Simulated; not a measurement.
# Zn2O3: a trial structure relaxed, part 2 of 3

Aim: relax a trial structure of Zn2O3 and see where it ends.

DFT PBE, scalar-relativistic, plane waves, PAW. The steps go on from the part before.

### 4 Coarse relaxation

Input file input.yaml:

```yaml
crystal:
  lattice:
    - [2.07389166, 1.19736191, 4.29221607]
    - [-2.07389166, 1.19736191, 4.29221607]
    - [0.0, -2.39472381, 4.29221607]
  atoms:
    - { symbol: Zn, position: [0.79460001, 0.79460001, 0.79460001] }
    - { symbol: Zn, position: [0.20539999, 0.20539999, 0.20539999] }
    - { symbol: O, position: [0.0, 0.0, 0.0], spin: 1.0 }
    - { symbol: O, position: [0.39899999, 0.39899999, 0.39899999], spin: 1.0 }
    - { symbol: O, position: [0.60100001, 0.60100001, 0.60100001], spin: 1.0 }
basis:
  ecutwfc: 420
kpoints:
  mp_grid: { grid: [6, 6, 6] }
hamiltonian:
  xc: pbe
scf:
  occupations: { method: gaussian, width: 0.1 }
  lower_state_search: "off"
output:
  forces: true
  stress: true
  eigenvalues: true
  populations: true
magnetization:
  spin_polarized: true
relax:
  adjacent_minimum: "off"
  f_tol: 0.04
  max_steps: 70
  cell: { stress_tol: 0.4 }
```

Command:

```console
$ dft run input.yaml --threads 1 --pin off --max-ram 2560MiB --backend cpu --events-out ev --progress --plain --runs-dir out
```

Standard output:

```text
Warning: RAYON_NUM_THREADS=1 ignored (pool sized by the plan → 1); use --threads N
Engine: dft, aarch64-unknown-linux-gnu
Pseudopotentials: kind: paw
Pseudopotential: Zn, paw, valence charge 12, recommended cutoff 420 eV (normal), Zn.paw
Pseudopotential: O, paw, valence charge 6, recommended cutoff 420 eV (normal), O.paw
Functional definition: PBE
  parameter kappa = 0.804
  parameter beta = 0.06672455060314922
  exchange = pbe_x(kappa = kappa, mu = beta*pi^2/3)
  correlation = pbe_c(beta = beta)
Crystal: 5 atoms, lattice volume = 63.951 Å³
Basis set: ecut = 420 eV, 1251 PW (Γ), exchange–correlation on 72×72×72 points (8 copies of the dense FFT grid, shifted against one another)
Bands: 28, of which v1, the nominal top of the filled ones, is band 21 counted from 1 (20 counted from 0)
Symmetry: 12 space group operations
Space group: R-3m (ITA 166), of the structure as read, at distance tolerance 4.0e-5 Å
Magnetic group: BNS 166.97 (UNI 1327), of the structure as read, at distance tolerance 4.0e-5 Å
k-points: 32 of 216
Non-local potential: Zn, projectors of the file, l = 0: 2, l = 1: 2, l = 2: 3, l = 3: 1
Non-local potential: O, projectors of the file, l = 0: 2, l = 1: 2, l = 2: 1
PAW form: soft (Blöchl's): semilocal exchange-correlation on the pseudo side does not see the compensation charge
PAW one-centre angular grid: Zn, 590 points (default); XC on 64 Gauss nodes
PAW one-centre angular grid: O, 110 points (default); XC on 64 Gauss nodes
Initial density: superposition of atomic densities (chi_scale 0.1, normalization cell, long waves kept (reshape's long-wave potential 0.19 eV rms))
Starting moments: Σ|m| = 3 μB on 3 of 5 sites
Initial wavefunctions: pseudopotential atomic-orbital guess
Functional: x = pbe(κ = 0.804, μ = 0.2195149727645171), c = pbe(β = 0.06672455060314922)
SCF iter   1: F=—  HF=-8333.073325 eV  |F-HF|=—  |Δ(HF+E_count)|=         —  Δρ=8.08e-2 (↑6.51e-2 ↓8.08e-2)  dr2=1.35e1  dr2_m=2.72e-1  M=2.886 μB ∫|m|=2.968 μB  β_m=0.30  ethr=3.10e-3  ⟨swp⟩=5.6  Hψ=8027  notcnv=0
preconditioner: auto → Kerker (q_TF=auto, 2.544 Å⁻¹)  [metal: Δε(μ)=0.032 eV  Ē_g=12.645 eV  σ=0.100 eV  W_gap=0.18  n_scr=14 (ndim 8)  ℏωp=30.1 eV  f_vac=0.000  D(μ)=3.37/eV (n_scr^D=34)]
spin=Collinear: Kerker preconditioning applied to the charge; magnetization (m = ρ↑ − ρ↓) channel mixes plain (no charge-response kernel on spin).
SCF iter   2: F=—  HF=-8330.839918 eV  |F-HF|=—  |Δ(HF+E_count)|=    2.23e0  Δρ=3.43e-2 (↑3.43e-2 ↓3.23e-2)  dr2=2.39e0  dr2_m=9.79e-2  M=2.657 μB ∫|m|=2.895 μB  β_m=0.30  ethr=3.10e-3  ⟨swp⟩=2.1  Hψ=3942  notcnv=0  defer=111
SCF iter   3: F=—  HF=-8330.442237 eV  |F-HF|=—  |Δ(HF+E_count)|=   3.98e-1  Δρ=3.54e-2 (↑1.61e-2 ↓3.54e-2)  dr2=1.17e0  dr2_m=2.31e-1  M=2.544 μB ∫|m|=2.822 μB  β_m=0.30  ethr=3.10e-3  ⟨swp⟩=2.3  Hψ=2783  notcnv=0  defer=109
SCF iter   4: F=—  HF=-8330.312481 eV  |F-HF|=—  |Δ(HF+E_count)|=   1.30e-1  Δρ=1.65e-2 (↑1.31e-2 ↓1.65e-2)  dr2=2.49e-1  dr2_m=7.74e-2  M=2.501 μB ∫|m|=2.788 μB  β_m=0.30  ethr=2.79e-3  ⟨swp⟩=1.7  Hψ=2225  notcnv=0  defer=107
SCF iter   5: F=—  HF=-8330.258917 eV  |F-HF|=—  |Δ(HF+E_count)|=   5.36e-2  Δρ=1.18e-2 (↑1.18e-2 ↓1.12e-2)  dr2=2.75e-1  dr2_m=1.49e-2  M=2.424 μB ∫|m|=2.727 μB  β_m=0.30  ethr=5.92e-4  ⟨swp⟩=2.0  Hψ=3344  notcnv=0  defer=111
Mixer restart at iter 5: flushing history
spin-set hold released at iteration 5 (site moments contracting): the magnetisation degrees of freedom join the quasi-Newton model from the next iteration; the mixer history was flushed
SCF iter   6: F=—  HF=-8330.258125 eV  |F-HF|=—  |Δ(HF+E_count)|=   7.92e-4  Δρ=1.61e-2 (↑6.23e-3 ↓1.61e-2)  dr2=1.58e-1  dr2_m=5.52e-2  M=2.422 μB ∫|m|=2.729 μB  β_m=0.28  ethr=5.92e-4  ⟨swp⟩=2.1  Hψ=2493  notcnv=0  defer=94
SCF iter   7: F=—  HF=-8330.254833 eV  |F-HF|=—  |Δ(HF+E_count)|=   3.29e-3  Δρ=7.13e-3 (↑6.49e-3 ↓7.13e-3)  dr2=1.74e-2  dr2_m=2.06e-2  M=2.413 μB ∫|m|=2.719 μB  β_m=0.08  ethr=3.76e-4  ⟨swp⟩=1.2  Hψ=1791  notcnv=0  defer=94
SCF iter   8: F=—  HF=-8330.258363 eV  |F-HF|=—  |Δ(HF+E_count)|=   3.53e-3  Δρ=5.86e-3 (↑5.86e-3 ↓5.82e-3)  dr2=1.28e-2  dr2_m=1.52e-2  M=2.404 μB ∫|m|=2.711 μB  β_m=0.29  ethr=4.15e-5  ⟨swp⟩=1.0  Hψ=1706  notcnv=0  defer=94
SCF iter   9: F=—  HF=-8330.267911 eV  |F-HF|=—  |Δ(HF+E_count)|=   9.55e-3  Δρ=2.95e-3 (↑2.33e-3 ↓2.95e-3)  dr2=3.01e-3  dr2_m=3.62e-3  M=2.356 μB ∫|m|=2.666 μB  β_m=0.50  ethr=3.04e-5  ⟨swp⟩=2.0  Hψ=3071  notcnv=0  defer=94
SCF iter  10: F=—  HF=-8330.269866 eV  |F-HF|=—  |Δ(HF+E_count)|=   1.95e-3  Δρ=9.98e-4 (↑7.89e-4 ↓9.98e-4)  dr2=8.38e-4  dr2_m=3.70e-4  M=2.319 μB ∫|m|=2.625 μB  β_m=0.68  ethr=7.18e-6  ⟨swp⟩=2.0  Hψ=3233  notcnv=0  defer=95
SCF iter  11: F=—  HF=-8330.269964 eV  |F-HF|=—  |Δ(HF+E_count)|=   9.83e-5  Δρ=4.71e-4 (↑2.42e-4 ↓4.71e-4)  dr2=9.49e-5  dr2_m=6.01e-5  M=2.304 μB ∫|m|=2.605 μB  β_m=0.83  ethr=2.00e-6  ⟨swp⟩=2.1  Hψ=2378  notcnv=0  defer=95
SCF iter  12: F=—  HF=-8330.270046 eV  |F-HF|=—  |Δ(HF+E_count)|=   8.23e-5  Δρ=2.24e-4 (↑1.92e-4 ↓2.24e-4)  dr2=4.84e-5  dr2_m=1.06e-5  M=2.299 μB ∫|m|=2.598 μB  β_m=0.72  ethr=2.26e-7  ⟨swp⟩=2.1  Hψ=2848  notcnv=0  defer=95
SCF iter  13: F=—  HF=-8330.270025 eV  |F-HF|=—  |Δ(HF+E_count)|=   2.10e-5  Δρ=1.53e-4 (↑6.43e-5 ↓1.53e-4)  dr2=1.83e-5  dr2_m=4.83e-6  M=2.297 μB ∫|m|=2.595 μB  β_m=0.86  ethr=1.15e-7  ⟨swp⟩=2.0  Hψ=2587  notcnv=0  defer=95
SCF iter  14: F=—  HF=-8330.270025 eV  |F-HF|=—  |Δ(HF+E_count)|=   5.17e-9  Δρ=2.61e-5 (↑1.63e-5 ↓2.61e-5)  dr2=9.01e-7  dr2_m=1.12e-7  M=2.297 μB ∫|m|=2.595 μB  β_m=0.93  ethr=4.36e-8  ⟨swp⟩=2.0  Hψ=2931  notcnv=0  defer=95
SCF iter  15: F=—  HF=-8330.270026 eV  |F-HF|=—  |Δ(HF+E_count)|=   2.97e-7  Δρ=8.07e-6 (↑8.07e-6 ↓7.86e-6)  dr2=1.01e-7  dr2_m=2.31e-8  M=2.297 μB ∫|m|=2.595 μB  β_m=0.96  ethr=2.14e-9  ⟨swp⟩=2.0  Hψ=2728  notcnv=0  defer=95
SCF iter  16: F=—  HF=-8330.270026 eV  |F-HF|=—  |Δ(HF+E_count)|=   3.00e-8  Δρ=1.29e-5 (↑2.15e-6 ↓1.29e-5)  dr2=1.64e-7  dr2_m=2.07e-8  M=2.297 μB ∫|m|=2.595 μB  β_m=0.98  ethr=2.38e-10  ⟨swp⟩=9.0  Hψ=6619  notcnv=0
iter 17 did not close the SCF: its close was put off until two iterations running show no level that it waits for move by more than its bar (scf_convergence_deferred on its scf_iter line)
SCF iter  17: F=-8330.270026 eV  HF=-8330.270026 eV  |F-HF|=3.26e-8  |Δ(HF+E_count)|=   2.81e-9  Δρ=4.70e-6 (↑2.71e-6 ↓4.70e-6)  dr2=3.77e-8  dr2_m=1.40e-9  M=2.297 μB ∫|m|=2.595 μB  β_m=0.85  ethr=2.38e-10  ⟨swp⟩=1.9  Hψ=5215  notcnv=0
SCF iter  18: F=-8330.270026 eV  HF=-8330.270026 eV  |F-HF|=8.02e-10  |Δ(HF+E_count)|=   3.72e-9  Δρ=8.93e-7 (↑4.00e-7 ↓8.93e-7)  dr2=1.26e-9  dr2_m=9.89e-11  M=2.297 μB ∫|m|=2.595 μB  ethr=8.97e-11  ⟨swp⟩=1.9  Hψ=5013  notcnv=0
SCF 1 converged in 18 iterations: F = -8330.270026 eV  dr2 = 1.26e-9
relax step   1: F+E_penalty+E_count = -8330.27002578 eV  Δ(F+E_penalty+E_count) = +0.000e0 eV  max|allowed force component| = 2.130e0 eV/Å  Δτ_max = 0.0000 Å  P = -15.982 GPa  Ω = 63.951 Å³  (18 SCF iters, dr2 threshold 1.00e-7 eV, accepted)
[... from here on, the SCF cycles and remarks between the steps are left out ...]
relax step   2: F+E_penalty+E_count = -8331.51973328 eV  Δ(F+E_penalty+E_count) = -1.250e0 eV  max|allowed force component| = 2.220e0 eV/Å  Δτ_max = 0.1357 Å  P = -11.790 GPa  Ω = 57.748 Å³  energy of the carried Pulay correction = +2.674e-2 eV  (10 SCF iters, dr2 threshold 5.00e-7 eV, accepted)
relax step   3: F+E_penalty+E_count = -8332.48709023 eV  Δ(F+E_penalty+E_count) = -9.674e-1 eV  max|allowed force component| = 1.505e0 eV/Å  Δτ_max = 0.1925 Å  P = -3.054 GPa  Ω = 53.313 Å³  energy of the carried Pulay correction = +4.760e-2 eV  (12 SCF iters, dr2 threshold 5.00e-7 eV, accepted)
relax step   4: F+E_penalty+E_count = -8332.90651349 eV  Δ(F+E_penalty+E_count) = -4.194e-1 eV  max|allowed force component| = 9.599e-1 eV/Å  Δτ_max = 0.1994 Å  P = +5.861 GPa  Ω = 52.181 Å³  energy of the carried Pulay correction = +5.318e-2 eV  (10 SCF iters, dr2 threshold 5.00e-7 eV, accepted)
relax step   5: F+E_penalty+E_count = -8333.37334871 eV  Δ(F+E_penalty+E_count) = -4.668e-1 eV  max|allowed force component| = 5.446e-1 eV/Å  Δτ_max = 0.0791 Å  P = +2.277 GPa  Ω = 53.453 Å³  energy of the carried Pulay correction = +4.691e-2 eV  (10 SCF iters, dr2 threshold 5.00e-7 eV, accepted)
relax step   6: F+E_penalty+E_count = -8333.84829790 eV  Δ(F+E_penalty+E_count) = -4.749e-1 eV  max|allowed force component| = 5.887e-1 eV/Å  Δτ_max = 0.0865 Å  P = +2.764 GPa  Ω = 53.638 Å³  energy of the carried Pulay correction = +4.601e-2 eV  (10 SCF iters, dr2 threshold 5.00e-7 eV, accepted)
relax step   7: F+E_penalty+E_count = -8334.27362875 eV  Δ(F+E_penalty+E_count) = -4.253e-1 eV  max|allowed force component| = 5.919e-1 eV/Å  Δτ_max = 0.0631 Å  P = +2.610 GPa  Ω = 53.828 Å³  energy of the carried Pulay correction = +4.509e-2 eV  (9 SCF iters, dr2 threshold 5.00e-7 eV, accepted)
relax step   8: F+E_penalty+E_count = -8334.69237485 eV  Δ(F+E_penalty+E_count) = -4.187e-1 eV  max|allowed force component| = 3.890e-1 eV/Å  Δτ_max = 0.1164 Å  P = +2.612 GPa  Ω = 53.246 Å³  energy of the carried Pulay correction = +4.793e-2 eV  (11 SCF iters, dr2 threshold 5.00e-7 eV, accepted)
relax step   9: F+E_penalty+E_count = -8335.19070490 eV  Δ(F+E_penalty+E_count) = -4.983e-1 eV  max|allowed force component| = 1.987e0 eV/Å  Δτ_max = 0.0849 Å  P = +1.176 GPa  Ω = 52.662 Å³  energy of the carried Pulay correction = +5.079e-2 eV  (18 SCF iters, dr2 threshold 5.00e-7 eV, accepted)
relax step  10: F+E_penalty+E_count = -8336.46656772 eV  Δ(F+E_penalty+E_count) = -1.276e0 eV  max|allowed force component| = 2.153e0 eV/Å  Δτ_max = 0.1946 Å  P = +1.173 GPa  Ω = 51.142 Å³  energy of the carried Pulay correction = +5.840e-2 eV  (11 SCF iters, dr2 threshold 5.00e-7 eV, accepted)
relax step  11: F+E_penalty+E_count = -8334.56025360 eV  Δ(F+E_penalty+E_count) = +1.906e0 eV  max|allowed force component| = 1.868e1 eV/Å  Δτ_max = 0.1944 Å  P = +23.083 GPa  Ω = 49.675 Å³  energy of the carried Pulay correction = +6.593e-2 eV  (12 SCF iters, dr2 threshold 5.00e-7 eV, rejected (line search))
relax step  12: F+E_penalty+E_count = -8336.67628660 eV  Δ(F+E_penalty+E_count) = -2.097e-1 eV  max|allowed force component| = 1.727e0 eV/Å  Δτ_max = 0.0264 Å  P = +1.265 GPa  Ω = 50.974 Å³  energy of the carried Pulay correction = +5.925e-2 eV  (12 SCF iters, accepted)
relax step  13: F+E_penalty+E_count = -8336.85478503 eV  Δ(F+E_penalty+E_count) = -1.785e-1 eV  max|allowed force component| = 2.697e-1 eV/Å  Δτ_max = 0.0392 Å  P = +0.903 GPa  Ω = 50.994 Å³  energy of the carried Pulay correction = +5.915e-2 eV  (11 SCF iters, dr2 threshold 5.00e-7 eV, accepted)
relax step  14: F+E_penalty+E_count = -8336.92010837 eV  Δ(F+E_penalty+E_count) = -6.532e-2 eV  max|allowed force component| = 6.636e-1 eV/Å  Δτ_max = 0.0291 Å  P = +4.751 GPa  Ω = 49.374 Å³  energy of the carried Pulay correction = +6.750e-2 eV  (10 SCF iters, dr2 threshold 5.00e-7 eV, accepted)
relax step  15: F+E_penalty+E_count = -8336.93066938 eV  Δ(F+E_penalty+E_count) = -1.056e-2 eV  max|allowed force component| = 1.435e-2 eV/Å  Δτ_max = 0.0078 Å  P = -2.443 GPa  Ω = 51.102 Å³  energy of the carried Pulay correction = +5.860e-2 eV  (10 SCF iters, dr2 threshold 5.00e-7 eV, accepted)
relax step  16: F+E_penalty+E_count = -8336.93912493 eV  Δ(F+E_penalty+E_count) = -8.456e-3 eV  max|allowed force component| = 5.267e-2 eV/Å  Δτ_max = 0.0026 Å  P = +0.128 GPa  Ω = 50.499 Å³  energy of the carried Pulay correction = +6.167e-2 eV  (9 SCF iters, dr2 threshold 5.00e-7 eV, accepted)
relax step  17: F+E_penalty+E_count = -8336.93899941 eV  Δ(F+E_penalty+E_count) = +1.255e-4 eV  max|allowed force component| = 3.398e-3 eV/Å  Δτ_max = 0.0016 Å  P = -0.012 GPa  Ω = 50.550 Å³  energy of the carried Pulay correction = +6.141e-2 eV  (8 SCF iters, dr2 threshold 1.73e-7 eV, accepted)
relax step  18: F+E_penalty+E_count = -8337.24227581 eV  Δ(F+E_penalty+E_count) = -3.033e-1 eV  max|allowed force component| = 2.611e-1 eV/Å  Δτ_max = 0.0000 Å  P = +5.405 GPa  Ω = 50.550 Å³  stress off target by 1.58e1 GPa  SCF on the basis re-selected at this cell (its energy is not comparable with the rows above)  (9 SCF iters)
relax step  19: F+E_penalty+E_count = -8337.38226710 eV  Δ(F+E_penalty+E_count) = -1.400e-1 eV  max|allowed force component| = 3.387e-1 eV/Å  Δτ_max = 0.0158 Å  P = +2.679 GPa  Ω = 51.231 Å³  energy of the carried Pulay correction = -1.720e-3 eV  (9 SCF iters, dr2 threshold 5.00e-7 eV, accepted)
relax step  20: F+E_penalty+E_count = -8337.43436251 eV  Δ(F+E_penalty+E_count) = -5.210e-2 eV  max|allowed force component| = 1.284e-1 eV/Å  Δτ_max = 0.0212 Å  P = -0.178 GPa  Ω = 51.982 Å³  energy of the carried Pulay correction = -3.581e-3 eV  (10 SCF iters, dr2 threshold 5.00e-7 eV, accepted)
relax step  21: F+E_penalty+E_count = -8337.43507482 eV  Δ(F+E_penalty+E_count) = -7.123e-4 eV  max|allowed force component| = 6.808e-2 eV/Å  Δτ_max = 0.0014 Å  P = -0.024 GPa  Ω = 51.938 Å³  energy of the carried Pulay correction = -3.328e-3 eV  (8 SCF iters, dr2 threshold 5.00e-7 eV, accepted)
relax step  22: F+E_penalty+E_count = -8337.43528002 eV  Δ(F+E_penalty+E_count) = -2.052e-4 eV  max|allowed force component| = 4.056e-3 eV/Å  Δτ_max = 0.0012 Å  P = +0.043 GPa  Ω = 51.926 Å³  energy of the carried Pulay correction = -3.277e-3 eV  (8 SCF iters, dr2 threshold 2.90e-7 eV, accepted)
relax step  23: F+E_penalty+E_count = -8337.44883362 eV  Δ(F+E_penalty+E_count) = -1.355e-2 eV  max|allowed force component| = 1.930e-2 eV/Å  Δτ_max = 0.0000 Å  P = +0.385 GPa  Ω = 51.926 Å³  stress off target by 1.13e0 GPa  SCF on the basis re-selected at this cell (its energy is not comparable with the rows above)  (7 SCF iters)
relax step  24: F+E_penalty+E_count = -8337.44932505 eV  Δ(F+E_penalty+E_count) = -4.914e-4 eV  max|allowed force component| = 3.702e-3 eV/Å  Δτ_max = 0.0016 Å  P = +0.045 GPa  Ω = 52.021 Å³  energy of the carried Pulay correction = -2.463e-4 eV  (9 SCF iters, dr2 threshold 5.00e-7 eV, accepted)
relax step  25: F+E_penalty+E_count = -8337.44991721 eV  Δ(F+E_penalty+E_count) = -5.922e-4 eV  max|allowed force component| = 3.861e-3 eV/Å  Δτ_max = 0.0000 Å  P = +0.040 GPa  Ω = 52.021 Å³  stress off target by 9.92e-2 GPa  SCF on the basis re-selected at this cell (its energy is not comparable with the rows above)  (4 SCF iters)
basis re-selected at this cell: Δ(F+E_penalty+E_count) = -5.922e-4 eV, ΔP = -0.006 GPa vs the last step (what re-selecting the basis moved, of the pressure what is left beyond the Pulay correction that the steps carried, after the strain that the cell walked since its last selection, with what the two solves' SCF thresholds leave and, on support functions, any second-order correction that the steps lacked; it is no measure of the basis error at this ecutwfc). This SCF's stress stands 9.92e-2 GPa from its target on what of the cell is left free (relax.cell.stress_tol is 4.00e-1 GPa) and its largest allowed force component is 3.86e-3 eV/Å (relax.f_tol is 4.00e-2 eV/Å): within both
SCF converged after 4 iterations
Magnetization: 0.0000 μB (21.0000 up, 21.0000 down)
Absolute magnetization: 0.0000 μB (∫|ρ↑−ρ↓|, with the PAW one-centre terms)
Spin contamination: 0.0000 ħ² per cell (⟨S²⟩ above its minimum at these occupations)
Per-site moments (μB) at R_I (Å): [(-6.175112794240939e-9, 0.8622713059334236), (-6.17511283312517e-9, 0.8622713059334233), (-4.2410324673879e-8, 0.9105899653894117), (9.230699987422318e-8, 0.6142933305077412), (9.230700000770246e-8, 0.6142933305077412)]
Free energy (F): -8337.449917 eV
Harris-Foulkes:  -8337.449917 eV  (|F-HF|=3.22e-8)
Internal energy: -8337.449541 eV  (E = F + TS)
E sigma→0 (E₀):  -8337.449729 eV
Entropy (-TS):   -0.000376 eV (-0.075 meV/atom)
Fermi energy:    8.495039 eV
--- Per-component energies (eV) ---
  E_band       = 80.116052
  E_kinetic    = 782.486311
  E_local      = -4074.886818  (includes V_loc(G=0)·N_el)
  E_nonlocal   = 1386.899692
  E_hartree    = 1643.656119
  E_xc         = -491.469315
  E_vxc        = -381.124737  (∫ρ·V_xc dr)
  E_paw        = -4141.153664  (= ΣΔE_a)
  E_vpaw       = -920.577710  (= ΣTr[D̂ρ^β])
  E_aug_tail   = 0.006448  (compensation charges beyond the density's cutoff)
  E_ewald      = -3442.988314
  E_smearing   = -0.000376  (= −TS)
  E_closure    = 0.000000  (closes the sum)
  Σ components = -8337.449917   (vs F -8337.449917, Δ=0.00e0)
--- Forces (eV/Å), atoms counted from 1 ---
  atom   1  Zn     0.00000000    -0.00000000    -0.00051429
  atom   2  Zn     0.00000000     0.00000000     0.00051429
  atom   3  O     -0.00000000     0.00000000    -0.00000000
  atom   4  O      0.00000000    -0.00000000    -0.00386078
  atom   5  O      0.00000000     0.00000000     0.00386078
  max |Σ_I F_I| component: 3.62e-31 eV/Å
--- Stress (GPa, compression-positive) ---
        0.010071       0.000000       0.000000
        0.000000       0.010071       0.000000
        0.000000       0.000000       0.099216
  P = ⅓ Tr σ = 0.0398 GPa (0.398 kbar)
--- Band table (eV; the first three rows and the last of 64) ---
  k-point 0 ↑: bands = ["-13.3233", "-9.3994", "-7.9118", "0.7503", "1.9948", "1.9948", "2.5248", "2.7786", "2.7786", "3.1595", "3.1595", "3.3529", "3.3529", "3.4237", "4.9679", "5.1175", "5.1175", "7.3670", "7.3670", "8.1403", "8.1403", "10.3037", "11.7216", "12.7652", "15.3145", "20.3761", "20.3761", "22.4812"]
[... 3 lines left out ...]
--- Relaxed structure (22 steps of the walk, 21 accepted, 3 SCFs on fresh bases) ---
  F+E_penalty+E_count = -8337.44991721 eV   max|allowed force component| = 3.861e-3 eV/Å   (the final SCF, on the basis selected at the relaxed cell)
  cell:  # Å, volume = 52.0208 Å³
    - [1.5820620780972345, 0.9134039689938711, 5.99983254784101]
    - [-1.5820620780972345, 0.9134039689938711, 5.99983254784101]
    - [8.85007002804244e-33, -1.8268079309985403, 5.999832548905034]
  atoms:
    - { symbol: Zn, position: [0.7355168853184143, 0.7355168853184143, 0.7355168853184144] }
    - { symbol: Zn, position: [0.26448311468158564, 0.26448311468158564, 0.2644831146815856] }
    - { symbol: O, position: [-3.738439981865813e-19, -3.738439981865802e-19, -3.738439972004132e-19] }
    - { symbol: O, position: [0.45863229124080923, 0.45863229124080923, 0.4586322912408091] }
    - { symbol: O, position: [0.5413677087591909, 0.5413677087591909, 0.5413677087591909] }
--- Löwdin populations: 5 sites ---
  site symbol       q [e]    m [muB]
     0     Zn     10.5788    -0.0000
     1     Zn     10.5788    -0.0000
     2      O      7.2032    -0.0000
     3      O      6.6576     0.0000
     4      O      6.6576     0.0000
  spilling = 0.007715 (of n_electrons = 42.000000)
```

Run time: 4.3 min. Hardware: 1 thread of Arm Neoverse V1, shared host; peak memory 0.45 GiB.

Relaxation path:

| step | E - E(step 1) (eV/cell) | largest force component (eV/Å) | pressure (GPa) | volume (Å³) |
| --- | --- | --- | --- | --- |
| 1 | 0.0000 | 2.1300 | -15.98 | 63.95 |
| 2 | -1.2497 | 2.2203 | -11.79 | 57.75 |
| 3 | -2.2171 | 1.5055 | -3.05 | 53.31 |
| 4 | -2.6365 | 0.9599 | 5.86 | 52.18 |
| 5 | -3.1033 | 0.5446 | 2.28 | 53.45 |
| 6 | -3.5783 | 0.5887 | 2.76 | 53.64 |
| 7 | -4.0036 | 0.5919 | 2.61 | 53.83 |
| 8 | -4.4223 | 0.3890 | 2.61 | 53.25 |
| 9 | -4.9207 | 1.9872 | 1.18 | 52.66 |
| 10 | -6.1965 | 2.1526 | 1.17 | 51.14 |
| 11 | -4.2902 | 18.6780 | 23.08 | 49.68 |
| 12 | -6.4063 | 1.7272 | 1.27 | 50.97 |
| 13 | -6.5848 | 0.2697 | 0.90 | 50.99 |
| 14 | -6.6501 | 0.6636 | 4.75 | 49.37 |
| 15 | -6.6606 | 0.0144 | -2.44 | 51.10 |
| 16 | -6.6691 | 0.0527 | 0.13 | 50.50 |
| 17 | -6.6690 | 0.0034 | -0.01 | 50.55 |
| 18 | -6.9723 | 0.2611 | 5.41 | 50.55 |
| 19 | -7.1122 | 0.3387 | 2.68 | 51.23 |
| 20 | -7.1643 | 0.1284 | -0.18 | 51.98 |
| 21 | -7.1650 | 0.0681 | -0.02 | 51.94 |
| 22 | -7.1653 | 0.0041 | 0.04 | 51.93 |
| 23 | -7.1788 | 0.0193 | 0.38 | 51.93 |
| 24 | -7.1793 | 0.0037 | 0.05 | 52.02 |
| 25 | -7.1799 | 0.0039 | 0.04 | 52.02 |

Step 1 is the start. Steps 18, 23, 25 each repeat the geometry before them on a plane-wave basis chosen anew, so the energy can jump there without any move. Step 11 was tried and not accepted.

Lengths and angles in the start's conventional setting:

|  | before | after | change |
| --- | --- | --- | --- |
| a (Å) | 4.148 | 3.164 | -23.7 % |
| b (Å) | 4.148 | 3.164 | -23.7 % |
| c (Å) | 12.877 | 17.999 | +39.8 % |
| volume (Å³/atom) | 12.79 | 10.40 | -18.7 % |
| shortest distance (Å) | 2.493 | 1.489 | -40.3 % |
| space group (0.01 Å) | R-3m | R-3m | same |

Forces and stress were held to the start's 12 operations: a distortion of lower symmetry was not tested.

Site by site:

```tsv
atom	Löwdin electrons
Zn1	10.58
Zn2	10.58
O3	7.20
O4	6.66
O5	6.66
```

The Löwdin counts miss 0.32 of the 42 electrons, which the atomic orbitals do not span, so they are no charges.

[end of part 2 of 3]
